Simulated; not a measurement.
# The pair N₂···H₂: a pair, distance and angle

A grid of calculations on the pair N₂···H₂, to see where the energy is lowest and how it rises around there.

Computed with an electronic-structure code. Level: RHF-MP2, frozen core/def2-TZVPD.

## 1. Starting geometry

4 atoms, charge 0, spin multiplicity 1.

Atoms are counted from 1 here; the program's logs count them from 0.

Bond lengths: N1–N2 1.111 Å, H3–H4 0.768 Å.

Coordinates:

```xyz
4

N    -0.0718    0.4901   -2.0139
N     0.0944   -0.4584   -1.4597
H     0.2264   -0.1429    1.4630
H    -0.2491    0.1112    2.0106
```

## 2. Geometry optimisation

input.yaml reads:

```yaml
crystal:
  periodic: [false, false, false]
  atoms:
    - { symbol: "N", position_ang: [-0.071808, 0.490064, -2.013932] }
    - { symbol: "N", position_ang: [0.094354, -0.458428, -1.459682] }
    - { symbol: H, position_ang: [0.226411, -0.142883, 1.463005] }
    - { symbol: H, position_ang: [-0.249058, 0.111248, 2.010609] }
basis:
  gaussian: { orbitals: def2-TZVPD }
hamiltonian:
  xc: hf
output:
  forces: true
correlation:
  method: mp2
relax:
  f_tol: 0.003
  max_steps: 120
```

Run with:

```sh
$ dft run input.yaml --threads 1 --pin off --max-ram 2560MiB --backend cpu --events-out ev --progress --plain --runs-dir out
```

Output:

```text
Warning: RAYON_NUM_THREADS=1 ignored (pool sized by the plan → 1); use --threads N
The last accepted step is kept in <dir> (removed where the run ends without a failure and the disk answers)
Engine: dft, aarch64-unknown-linux-gnu
Functional definition: HF
  exchange = exact_x
  correlation = 0
these checks for a lower state are left out or cut short: cluster_reference
695 factors; integrals over basis functions are off by at most 1.7e-4 eV
mean field evaluation 1: about -2996.0440 eV, gradient 1.1e1 eV
mean field evaluation 2: about -2996.0443 eV, gradient 1.1e1 eV
mean field evaluation 4: about -2996.4294 eV, gradient 3.9e-1 eV
mean field evaluation 8: about -2996.4298 eV, gradient 3.3e-5 eV
mean field -2996.42978477 eV, -110.1167635372 hartree, gradient 2.2e-6 eV, S^2 0.000000; 0 other end points of the search recorded, 0 dependent functions left out
2 core orbitals not correlated: weight in the atoms' cores, before any rotation towards them, 1.000 or more for the frozen orbitals, at most 0.000 for the correlated occupied ones
reference -2996.42978477 eV, -110.1167635372 hartree; 6, 6 occupied and 84, 84 virtual orbitals, 695 factors
second order -11.06077274 eV of doubles, -0.00000000 eV of singles
the calculation of the forces begins
relax step   1: F+E_penalty+E_count = -3007.49055751 eV  Δ(F+E_penalty+E_count) = +0.000e0 eV  max|allowed force component| = 7.366e-1 eV/Å  Δτ_max = 0.0000 Å  (43 SCF iters, accepted)
these checks for a lower state are left out or cut short: starts, cluster_reference, orbital_swaps, neighbouring_geometries, increment
695 factors; integrals over basis functions are off by at most 1.9e-4 eV
mean field evaluation 16: about -2996.4157 eV, gradient 1.7e-4 eV
mean field -2996.41565256 eV, -110.1162441880 hartree, gradient 3.0e-6 eV, S^2 0.000000; 0 other end points of the search recorded, 0 dependent functions left out
2 core orbitals not correlated: weight in the atoms' cores, before any rotation towards them, 1.000 or more for the frozen orbitals, at most 0.000 for the correlated occupied ones
reference -2996.41565256 eV, -110.1162441880 hartree; 6, 6 occupied and 84, 84 virtual orbitals, 695 factors
second order -11.09144538 eV of doubles, -0.00000000 eV of singles
the calculation of the forces begins
relax step   2: F+E_penalty+E_count = -3007.50709794 eV  Δ(F+E_penalty+E_count) = -1.654e-2 eV  max|allowed force component| = 3.456e-1 eV/Å  Δτ_max = 0.1180 Å  (37 SCF iters, accepted)
these checks for a lower state are left out or cut short: starts, cluster_reference, orbital_swaps, neighbouring_geometries, increment
695 factors; integrals over basis functions are off by at most 1.8e-4 eV
mean field -2996.43289078 eV, -110.1168776810 hartree, gradient 9.1e-6 eV, S^2 0.000000; 0 other end points of the search recorded, 0 dependent functions left out
2 core orbitals not correlated: weight in the atoms' cores, before any rotation towards them, 1.000 or more for the frozen orbitals, at most 0.000 for the correlated occupied ones
reference -2996.43289078 eV, -110.1168776810 hartree; 6, 6 occupied and 84, 84 virtual orbitals, 695 factors
second order -11.07494052 eV of doubles, -0.00000000 eV of singles
the calculation of the forces begins
relax step   3: F+E_penalty+E_count = -3007.50783130 eV  Δ(F+E_penalty+E_count) = -7.334e-4 eV  max|allowed force component| = 1.102e-1 eV/Å  Δτ_max = 0.0234 Å  (30 SCF iters, accepted)
[... from here on, the SCF cycles and remarks between the steps are left out ...]
relax step   4: F+E_penalty+E_count = -3007.50835424 eV  Δ(F+E_penalty+E_count) = -5.229e-4 eV  max|allowed force component| = 5.591e-3 eV/Å  Δτ_max = 0.0420 Å  (35 SCF iters, accepted)
relax step   5: F+E_penalty+E_count = -3007.50853524 eV  Δ(F+E_penalty+E_count) = -1.810e-4 eV  max|allowed force component| = 6.716e-2 eV/Å  Δτ_max = 0.0275 Å  (31 SCF iters, accepted)
relax step   6: F+E_penalty+E_count = -3007.50873213 eV  Δ(F+E_penalty+E_count) = -1.969e-4 eV  max|allowed force component| = 5.633e-2 eV/Å  Δτ_max = 0.0161 Å  (31 SCF iters, accepted)
relax step   7: F+E_penalty+E_count = -3007.50890632 eV  Δ(F+E_penalty+E_count) = -1.742e-4 eV  max|allowed force component| = 1.358e-1 eV/Å  Δτ_max = 0.0252 Å  (35 SCF iters, accepted)
relax step   8: F+E_penalty+E_count = -3007.50932933 eV  Δ(F+E_penalty+E_count) = -4.230e-4 eV  max|allowed force component| = 8.479e-3 eV/Å  Δτ_max = 0.0280 Å  (35 SCF iters, accepted)
relax step   9: F+E_penalty+E_count = -3007.50932931 eV  Δ(F+E_penalty+E_count) = +1.754e-8 eV  max|allowed force component| = 8.382e-3 eV/Å  Δτ_max = 0.0002 Å  (22 SCF iters, rejected (line search))
relax step  10: F+E_penalty+E_count = -3007.50933054 eV  Δ(F+E_penalty+E_count) = -1.211e-6 eV  max|allowed force component| = 2.312e-3 eV/Å  Δτ_max = 0.0001 Å  (22 SCF iters, accepted)
relax step  11: F+E_penalty+E_count = -3007.50086400 eV  Δ(F+E_penalty+E_count) = +8.467e-3 eV  max|allowed force component| = 5.527e-1 eV/Å  Δτ_max = 0.0957 Å  (38 SCF iters, rejected (line search))
relax step  12: F+E_penalty+E_count = -3007.50897553 eV  Δ(F+E_penalty+E_count) = +3.550e-4 eV  max|allowed force component| = 1.578e-1 eV/Å  Δτ_max = 0.0456 Å  (35 SCF iters, rejected (line search))
relax step  13: F+E_penalty+E_count = -3007.50946616 eV  Δ(F+E_penalty+E_count) = -1.356e-4 eV  max|allowed force component| = 5.258e-2 eV/Å  Δτ_max = 0.0227 Å  (31 SCF iters, accepted)
relax step  14: F+E_penalty+E_count = -3007.50934037 eV  Δ(F+E_penalty+E_count) = +1.258e-4 eV  max|allowed force component| = 1.862e-1 eV/Å  Δτ_max = 0.0353 Å  (35 SCF iters, rejected (line search))
relax step  15: F+E_penalty+E_count = -3007.50957919 eV  Δ(F+E_penalty+E_count) = -1.130e-4 eV  max|allowed force component| = 2.904e-2 eV/Å  Δτ_max = 0.0171 Å  (30 SCF iters, accepted)
relax step  16: F+E_penalty+E_count = -3007.50968112 eV  Δ(F+E_penalty+E_count) = -1.019e-4 eV  max|allowed force component| = 6.380e-2 eV/Å  Δτ_max = 0.0245 Å  (30 SCF iters, accepted)
relax step  17: F+E_penalty+E_count = -3007.50958675 eV  Δ(F+E_penalty+E_count) = +9.436e-5 eV  max|allowed force component| = 1.830e-1 eV/Å  Δτ_max = 0.0344 Å  (36 SCF iters, rejected (line search))
relax step  18: F+E_penalty+E_count = -3007.50981090 eV  Δ(F+E_penalty+E_count) = -1.298e-4 eV  max|allowed force component| = 9.482e-3 eV/Å  Δτ_max = 0.0172 Å  (30 SCF iters, accepted)
relax step  19: F+E_penalty+E_count = -3007.50989565 eV  Δ(F+E_penalty+E_count) = -8.475e-5 eV  max|allowed force component| = 3.542e-2 eV/Å  Δτ_max = 0.0181 Å  (30 SCF iters, accepted)
relax step  20: F+E_penalty+E_count = -3007.50995191 eV  Δ(F+E_penalty+E_count) = -5.626e-5 eV  max|allowed force component| = 1.087e-1 eV/Å  Δτ_max = 0.0274 Å  (34 SCF iters, accepted)
relax step  21: F+E_penalty+E_count = -3007.51009329 eV  Δ(F+E_penalty+E_count) = -1.414e-4 eV  max|allowed force component| = 9.555e-2 eV/Å  Δτ_max = 0.0223 Å  (35 SCF iters, accepted)
relax step  22: F+E_penalty+E_count = -3007.51025863 eV  Δ(F+E_penalty+E_count) = -1.653e-4 eV  max|allowed force component| = 5.339e-2 eV/Å  Δτ_max = 0.0214 Å  (30 SCF iters, accepted)
relax step  23: F+E_penalty+E_count = -3007.51035848 eV  Δ(F+E_penalty+E_count) = -9.985e-5 eV  max|allowed force component| = 1.500e-1 eV/Å  Δτ_max = 0.0477 Å  (34 SCF iters, accepted)
relax step  24: F+E_penalty+E_count = -3007.51034717 eV  Δ(F+E_penalty+E_count) = +1.130e-5 eV  max|allowed force component| = 2.524e-1 eV/Å  Δτ_max = 0.0370 Å  (35 SCF iters, rejected (line search))
relax step  25: F+E_penalty+E_count = -3007.51067066 eV  Δ(F+E_penalty+E_count) = -3.122e-4 eV  max|allowed force component| = 1.613e-2 eV/Å  Δτ_max = 0.0185 Å  (29 SCF iters, accepted)
relax step  26: F+E_penalty+E_count = -3007.51090789 eV  Δ(F+E_penalty+E_count) = -2.372e-4 eV  max|allowed force component| = 2.826e-3 eV/Å  Δτ_max = 0.0319 Å  (35 SCF iters, accepted)
relax step  27: F+E_penalty+E_count = -3007.51102486 eV  Δ(F+E_penalty+E_count) = -1.170e-4 eV  max|allowed force component| = 1.357e-1 eV/Å  Δτ_max = 0.0306 Å  (34 SCF iters, accepted)
relax step  28: F+E_penalty+E_count = -3007.51114906 eV  Δ(F+E_penalty+E_count) = -1.242e-4 eV  max|allowed force component| = 1.615e-1 eV/Å  Δτ_max = 0.0219 Å  (35 SCF iters, accepted)
relax step  29: F+E_penalty+E_count = -3007.51138268 eV  Δ(F+E_penalty+E_count) = -2.336e-4 eV  max|allowed force component| = 5.589e-2 eV/Å  Δτ_max = 0.0151 Å  (30 SCF iters, accepted)
relax step  30: F+E_penalty+E_count = -3007.51157617 eV  Δ(F+E_penalty+E_count) = -1.935e-4 eV  max|allowed force component| = 8.095e-2 eV/Å  Δτ_max = 0.0289 Å  (35 SCF iters, accepted)
relax step  31: F+E_penalty+E_count = -3007.51056270 eV  Δ(F+E_penalty+E_count) = +1.013e-3 eV  max|allowed force component| = 5.380e-1 eV/Å  Δτ_max = 0.0542 Å  (37 SCF iters, rejected (line search))
relax step  32: F+E_penalty+E_count = -3007.51171175 eV  Δ(F+E_penalty+E_count) = -1.356e-4 eV  max|allowed force component| = 1.471e-1 eV/Å  Δτ_max = 0.0268 Å  (34 SCF iters, accepted)
relax step  33: F+E_penalty+E_count = -3007.51177884 eV  Δ(F+E_penalty+E_count) = -6.709e-5 eV  max|allowed force component| = 2.269e-1 eV/Å  Δτ_max = 0.0339 Å  (36 SCF iters, accepted)
relax step  34: F+E_penalty+E_count = -3007.51210445 eV  Δ(F+E_penalty+E_count) = -3.256e-4 eV  max|allowed force component| = 9.875e-2 eV/Å  Δτ_max = 0.0261 Å  (35 SCF iters, accepted)
relax step  35: F+E_penalty+E_count = -3007.51227469 eV  Δ(F+E_penalty+E_count) = -1.702e-4 eV  max|allowed force component| = 6.968e-2 eV/Å  Δτ_max = 0.0262 Å  (29 SCF iters, accepted)
relax step  36: F+E_penalty+E_count = -3007.51237712 eV  Δ(F+E_penalty+E_count) = -1.024e-4 eV  max|allowed force component| = 1.159e-1 eV/Å  Δτ_max = 0.0257 Å  (35 SCF iters, accepted)
relax step  37: F+E_penalty+E_count = -3007.51248597 eV  Δ(F+E_penalty+E_count) = -1.088e-4 eV  max|allowed force component| = 9.387e-2 eV/Å  Δτ_max = 0.0182 Å  (30 SCF iters, accepted)
relax step  38: F+E_penalty+E_count = -3007.51257054 eV  Δ(F+E_penalty+E_count) = -8.457e-5 eV  max|allowed force component| = 4.025e-2 eV/Å  Δτ_max = 0.0115 Å  (30 SCF iters, accepted)
relax step  39: F+E_penalty+E_count = -3007.51262066 eV  Δ(F+E_penalty+E_count) = -5.012e-5 eV  max|allowed force component| = 3.641e-2 eV/Å  Δτ_max = 0.0194 Å  (30 SCF iters, accepted)
relax step  40: F+E_penalty+E_count = -3007.51265927 eV  Δ(F+E_penalty+E_count) = -3.861e-5 eV  max|allowed force component| = 5.100e-2 eV/Å  Δτ_max = 0.0158 Å  (30 SCF iters, accepted)
relax step  41: F+E_penalty+E_count = -3007.51268560 eV  Δ(F+E_penalty+E_count) = -2.633e-5 eV  max|allowed force component| = 4.138e-2 eV/Å  Δτ_max = 0.0095 Å  (31 SCF iters, accepted)
relax step  42: F+E_penalty+E_count = -3007.51270844 eV  Δ(F+E_penalty+E_count) = -2.284e-5 eV  max|allowed force component| = 2.220e-2 eV/Å  Δτ_max = 0.0087 Å  (29 SCF iters, accepted)
relax step  43: F+E_penalty+E_count = -3007.51272211 eV  Δ(F+E_penalty+E_count) = -1.367e-5 eV  max|allowed force component| = 1.923e-2 eV/Å  Δτ_max = 0.0111 Å  (30 SCF iters, accepted)
relax step  44: F+E_penalty+E_count = -3007.51272924 eV  Δ(F+E_penalty+E_count) = -7.128e-6 eV  max|allowed force component| = 1.549e-2 eV/Å  Δτ_max = 0.0073 Å  (30 SCF iters, accepted)
relax step  45: F+E_penalty+E_count = -3007.51273321 eV  Δ(F+E_penalty+E_count) = -3.966e-6 eV  max|allowed force component| = 1.156e-2 eV/Å  Δτ_max = 0.0050 Å  (30 SCF iters, accepted)
relax step  46: F+E_penalty+E_count = -3007.51273523 eV  Δ(F+E_penalty+E_count) = -2.024e-6 eV  max|allowed force component| = 3.229e-3 eV/Å  Δτ_max = 0.0038 Å  (30 SCF iters, accepted)
relax step  47: F+E_penalty+E_count = -3007.51273585 eV  Δ(F+E_penalty+E_count) = -6.233e-7 eV  max|allowed force component| = 3.914e-3 eV/Å  Δτ_max = 0.0034 Å  (30 SCF iters, accepted)
relax step  48: F+E_penalty+E_count = -3007.51273577 eV  Δ(F+E_penalty+E_count) = +8.859e-8 eV  max|allowed force component| = 7.185e-3 eV/Å  Δτ_max = 0.0012 Å  (29 SCF iters, rejected (line search))
these checks for a lower state are left out or cut short: starts, cluster_reference, orbital_swaps, neighbouring_geometries, increment
699 factors; integrals over basis functions are off by at most 6.6e-4 eV
mean field evaluation 384: about -2996.4446 eV, gradient 1.1e-1 eV
mean field -2996.44461929 eV, -110.1173086957 hartree, gradient 2.5e-6 eV, S^2 0.000000; 0 other end points of the search recorded, 0 dependent functions left out
2 core orbitals not correlated: weight in the atoms' cores, before any rotation towards them, 1.000 or more for the frozen orbitals, at most 0.000 for the correlated occupied ones
reference -2996.44461929 eV, -110.1173086957 hartree; 6, 6 occupied and 84, 84 virtual orbitals, 699 factors
second order -11.06811668 eV of doubles, -0.00000000 eV of singles
the calculation of the forces begins
relax step  49: F+E_penalty+E_count = -3007.51273597 eV  Δ(F+E_penalty+E_count) = -1.125e-7 eV  max|allowed force component| = 5.440e-5 eV/Å  Δτ_max = 0.0006 Å  (29 SCF iters, accepted)
these checks for a lower state are left out or cut short: cluster_reference
699 factors; integrals over basis functions are off by at most 6.6e-4 eV
mean field -2996.44461929 eV, -110.1173086957 hartree, gradient 2.5e-6 eV, S^2 0.000000; 1 other end points of the search recorded, 0 dependent functions left out
2 core orbitals not correlated: weight in the atoms' cores, before any rotation towards them, 1.000 or more for the frozen orbitals, at most 0.000 for the correlated occupied ones
reference -2996.44461929 eV, -110.1173086957 hartree; 6, 6 occupied and 84, 84 virtual orbitals, 699 factors
second order -11.06811668 eV of doubles, -0.00000000 eV of singles
the calculation of the forces begins
Total energy: -3007.51273597 eV, -110.5240544814 hartree
Atom 0 at     0.014800     0.104176    -2.547866 Å, force     0.000005    -0.000014     0.000043 eV/Å
Atom 1 at     0.008790     0.057528    -1.435846 Å, force    -0.000005     0.000016    -0.000043 eV/Å
Atom 2 at    -0.009405    -0.066496     1.622543 Å, force    -0.000003     0.000011    -0.000054 eV/Å
Atom 3 at    -0.014287    -0.095207     2.361168 Å, force     0.000004    -0.000013     0.000054 eV/Å
Dipole moment:     0.000057     0.000391    -0.009626 e Å
Checks for a lower state left out: cluster_reference
```

Run time: 56 s. Hardware: 1 thread of Arm Neoverse V2, shared host; peak memory 0.15 GiB.

Along the way: (not every step is listed)

```tsv
step	energy from step 1 (eV)	largest force component (eV/Å)
1	0.0000	0.7366
2	-0.0165	0.3456
3	-0.0173	0.1102
4	-0.0178	0.0056
5	-0.0180	0.0672
6	-0.0182	0.0563
7	-0.0183	0.1358
8	-0.0188	0.0085
9	-0.0188	0.0084
12	-0.0184	0.1578
15	-0.0190	0.0290
18	-0.0193	0.0095
21	-0.0195	0.0956
24	-0.0198	0.2524
27	-0.0205	0.1357
30	-0.0210	0.0810
33	-0.0212	0.2269
36	-0.0218	0.1159
39	-0.0221	0.0364
42	-0.0222	0.0222
44	-0.0222	0.0155
45	-0.0222	0.0116
46	-0.0222	0.0032
47	-0.0222	0.0039
48	-0.0222	0.0072
49	-0.0222	0.0001
```

Distances of close pairs at the start and the end, largest changes first:

```tsv
bond	before (Å)	after (Å)	change (Å)
H3–H4	0.768	0.739	-0.029
N1–N2	1.111	1.113	+0.002
```

## 3. The part H₂ alone, at the geometry typed

input.yaml reads:

```yaml
crystal:
  periodic: [false, false, false]
  atoms:
    - { symbol: H, position_ang: [-0.009405, -0.066496, 1.622543] }
    - { symbol: H, position_ang: [-0.014287, -0.095207, 2.361168] }
basis:
  gaussian: { orbitals: def2-TZVPD }
hamiltonian:
  xc: hf
output:
  forces: true
correlation:
  method: mp2
```

Run with:

```sh
$ dft run input.yaml --threads 1 --pin off --max-ram 2560MiB --backend cpu --events-out ev --progress --plain --runs-dir out
```

Output:

```text
Warning: RAYON_NUM_THREADS=1 ignored (pool sized by the plan → 1); use --threads N
Engine: dft, aarch64-unknown-linux-gnu
Functional definition: HF
  exchange = exact_x
  correlation = 0
152 factors; integrals over basis functions are off by at most 1.3e-3 eV
mean field evaluation 1: about -30.7411 eV, gradient 3.6e0 eV
mean field evaluation 2: about -30.7410 eV, gradient 3.6e0 eV
mean field evaluation 4: about -30.8218 eV, gradient 6.1e-2 eV
mean field evaluation 8: about -30.8218 eV, gradient 2.1e-6 eV
mean field -30.82178113 eV, -1.1326795648 hartree, gradient 2.1e-6 eV, S^2 0.000000; 0 other end points of the search recorded, 0 dependent functions left out
reference -30.82178113 eV, -1.1326795648 hartree; 1, 1 occupied and 17, 17 virtual orbitals, 152 factors
second order -0.77017687 eV of doubles, -0.00000000 eV of singles
the calculation of the forces begins
Total energy: -31.59195800 eV, -1.1609830427 hartree
Atom 0 at    -0.009405    -0.066496     1.622543 Å, force    -0.000129    -0.000756     0.019443 eV/Å
Atom 1 at    -0.014287    -0.095207     2.361168 Å, force     0.000129     0.000756    -0.019443 eV/Å
Dipole moment:    -0.000000    -0.000000     0.000000 e Å
```

It took 0.06 s on 1 thread of Arm Neoverse V2, shared host; peak memory 0.057 GiB.

## 4. The part N2 alone, at the geometry typed

input.yaml reads:

```yaml
crystal:
  periodic: [false, false, false]
  atoms:
    - { symbol: "N", position_ang: [0.0148, 0.104176, -2.547866] }
    - { symbol: "N", position_ang: [0.00879, 0.057528, -1.435846] }
basis:
  gaussian: { orbitals: def2-TZVPD }
hamiltonian:
  xc: hf
output:
  forces: true
correlation:
  method: mp2
```

Run with:

```sh
$ dft run input.yaml --threads 1 --pin off --max-ram 2560MiB --backend cpu --events-out ev --progress --plain --runs-dir out
```

Output:

```text
Warning: RAYON_NUM_THREADS=1 ignored (pool sized by the plan → 1); use --threads N
Engine: dft, aarch64-unknown-linux-gnu
Functional definition: HF
  exchange = exact_x
  correlation = 0
478 factors; integrals over basis functions are off by at most 7.8e-4 eV
mean field evaluation 1: about -2965.3220 eV, gradient 1.0e1 eV
mean field evaluation 2: about -2965.3244 eV, gradient 1.0e1 eV
mean field evaluation 4: about -2965.6244 eV, gradient 3.8e-1 eV
mean field evaluation 8: about -2965.6248 eV, gradient 2.7e-5 eV
mean field -2965.62484686 eV, -108.9847029493 hartree, gradient 2.8e-6 eV, S^2 0.000000; 0 other end points of the search recorded, 0 dependent functions left out
2 core orbitals not correlated: weight in the atoms' cores, before any rotation towards them, 1.000 or more for the frozen orbitals, at most 0.000 for the correlated occupied ones
reference -2965.62484686 eV, -108.9847029493 hartree; 5, 5 occupied and 67, 67 virtual orbitals, 478 factors
second order -10.28275811 eV of doubles, -0.00000000 eV of singles
the calculation of the forces begins
Total energy: -2975.90760497 eV, -109.3625873400 hartree
Atom 0 at     0.014800     0.104176    -2.547866 Å, force    -0.000013    -0.000104     0.002473 eV/Å
Atom 1 at     0.008790     0.057528    -1.435846 Å, force     0.000013     0.000104    -0.002473 eV/Å
Dipole moment:    -0.000000    -0.000000    -0.000000 e Å
```

Wall time 0.56 s (1 thread of Arm Neoverse V2, shared host); peak memory 0.094 GiB.

## 5. Setting up the map

- distance H3···N2: 15 values from 2.571 to 4.571 Å
- turn of N1, N2 about H3: 15 values from −120.0 to 120.0 °

Nothing else is relaxed (both partners rigid). Energies count from the two partners far apart, frozen as in the relaxed pair, each in its own basis (no counterpoise correction). Points are written as (first, second).

Below, 3 of the grid's runs; all are launched alike.

## 6. Grid point (3.649 Å, 102.9°)

input.yaml reads:

```yaml
crystal:
  periodic: [false, false, false]
  atoms:
    - { symbol: "N", position_ang: [-1.713955, 4.207756, 2.848126] }
    - { symbol: "N", position_ang: [-1.315654, 3.20906, 2.56044] }
    - { symbol: H, position_ang: [-0.009405, -0.066496, 1.622543] }
    - { symbol: H, position_ang: [-0.014287, -0.095207, 2.361168] }
basis:
  gaussian: { orbitals: def2-TZVPD }
hamiltonian:
  xc: hf
output:
  forces: true
correlation:
  method: mp2
```

Run with:

```sh
$ dft run input.yaml --threads 1 --pin off --max-ram 2560MiB --backend cpu --events-out ev --progress --plain --runs-dir out
```

Output:

```text
Warning: RAYON_NUM_THREADS=1 ignored (pool sized by the plan → 1); use --threads N
Engine: dft, aarch64-unknown-linux-gnu
Functional definition: HF
  exchange = exact_x
  correlation = 0
630 factors; integrals over basis functions are off by at most 1.3e-3 eV
mean field evaluation 1: about -2996.0563 eV, gradient 1.1e1 eV
mean field evaluation 2: about -2996.0585 eV, gradient 1.1e1 eV
mean field evaluation 4: about -2996.4419 eV, gradient 3.8e-1 eV
mean field evaluation 8: about -2996.4423 eV, gradient 2.6e-5 eV
mean field -2996.44234450 eV, -110.1172250986 hartree, gradient 1.7e-6 eV, S^2 0.000000; 0 other end points of the search recorded, 0 dependent functions left out
2 core orbitals not correlated: weight in the atoms' cores, before any rotation towards them, 1.000 or more for the frozen orbitals, at most 0.000 for the correlated occupied ones
reference -2996.44234450 eV, -110.1172250986 hartree; 6, 6 occupied and 84, 84 virtual orbitals, 630 factors
second order -11.06137434 eV of doubles, -0.00000000 eV of singles
the calculation of the forces begins
Total energy: -3007.50371884 eV, -110.5237231081 hartree
Atom 0 at    -1.713955     4.207756     2.848126 Å, force    -0.001620     0.004103     0.000405 eV/Å
Atom 1 at    -1.315654     3.209060     2.560440 Å, force     0.000729    -0.001889     0.000561 eV/Å
Atom 2 at    -0.009405    -0.066496     1.622543 Å, force     0.000925    -0.003410     0.018928 eV/Å
Atom 3 at    -0.014287    -0.095207     2.361168 Å, force    -0.000034     0.001196    -0.019894 eV/Å
Dipole moment:    -0.000465     0.001205    -0.000351 e Å
```

It took 1 s on 1 thread of Arm Neoverse V2, shared host; peak memory 0.13 GiB.

That is −0.40 kJ/mol from the zero.

(Continued in part 2 of 2.)
